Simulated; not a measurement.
# C2H8BN: the cost of one run

Program: an electronic-structure code, Gaussian basis. Level of theory: PBE0-D4, def2-SVP first, then def2-TZVP. These are calculated values, not measurements.

114 further runs of the same task are left out: 114 set aside as unsound or not needed.

### Step 1. The system as given

The guess: 12 atoms, charge 0, spin multiplicity 1.

Atoms are counted from 1 here; the program's logs count them from 0.

Bond lengths: B1–N4 1.338 Å, B1–H5 1.400 Å, B1–H6 1.174 Å, C2–C3 1.527 Å, C2–H5 1.361 Å, C2–H7 1.089 Å, C2–H8 1.100 Å, C3–H9 1.092 Å, C3–H10 1.088 Å, C3–H11 1.089 Å, N4–H12 1.006 Å. Angles: N4–B1–H5 59.8°, N4–B1–H6 139.2°, H5–B1–H6 160.9°, C3–C2–H5 115.5°, C3–C2–H7 110.9°, C3–C2–H8 108.5°, H5–C2–H7 127.8°, H5–C2–H8 82.4°, H7–C2–H8 104.5°, C2–C3–H9 111.5°, C2–C3–H10 110.9°, C2–C3–H11 110.7°, H9–C3–H10 107.8°, H9–C3–H11 107.9°, H10–C3–H11 107.9°, B1–N4–H12 132.3°, B1–H5–C2 83.8°.

As a file:

```xyz
12

B    -0.57740    0.69450    0.93950
C     0.76680   -0.09100   -0.04700
C     0.16570   -1.30890   -0.74460
N    -0.86300    1.86190    0.35110
H     0.09380    1.07800   -0.22730
H    -0.93410    0.04960    1.85350
H     1.36640   -0.39130    0.81140
H     1.48430    0.38490   -0.73140
H     0.94210   -1.99110   -1.09650
H    -0.48300   -1.86260   -0.06910
H    -0.42890   -1.00570   -1.60480
H    -1.53280    2.58180    0.56520
```

Distances that are to change: C2–H5 1.36 Å, B1–C2 1.84 Å, N4–H5 1.37 Å.

### Step 2. Constrained relaxation of the guess

The input, hold/in.yaml:

```yaml
crystal:
  periodic: [false, false, false]
  atoms:
    - {symbol: B, position_ang: [-0.577400, 0.694500, 0.939500]}
    - {symbol: C, position_ang: [0.766800, -0.091000, -0.047000]}
    - {symbol: C, position_ang: [0.165700, -1.308900, -0.744600]}
    - {symbol: N, position_ang: [-0.863000, 1.861900, 0.351100]}
    - {symbol: H, position_ang: [0.093800, 1.078000, -0.227300]}
    - {symbol: H, position_ang: [-0.934100, 0.049600, 1.853500]}
    - {symbol: H, position_ang: [1.366400, -0.391300, 0.811400]}
    - {symbol: H, position_ang: [1.484300, 0.384900, -0.731400]}
    - {symbol: H, position_ang: [0.942100, -1.991100, -1.096500]}
    - {symbol: H, position_ang: [-0.483000, -1.862600, -0.069100]}
    - {symbol: H, position_ang: [-0.428900, -1.005700, -1.604800]}
    - {symbol: H, position_ang: [-1.532800, 2.581800, 0.565200]}
basis:
  gaussian: {orbitals: def2-SVP}
hamiltonian: {xc: pbe0, dispersion: d4}
relax: {f_tol: 0.04, max_steps: 150, escape_saddle: false, constraints: [{distance: [1, 4]}, {distance: [0, 1]}, {distance: [3, 4]}]}
```

Command:

```
> dft run in.yaml --threads 4 --pin off --events-out ev --progress --plain --max-ram 9574MiB
```

**Question.** How long does this run take on 4 threads of Intel Xeon at 2.50GHz, shared host, and how much memory does it need?

About 38 s, with a peak of 0.2 GiB.
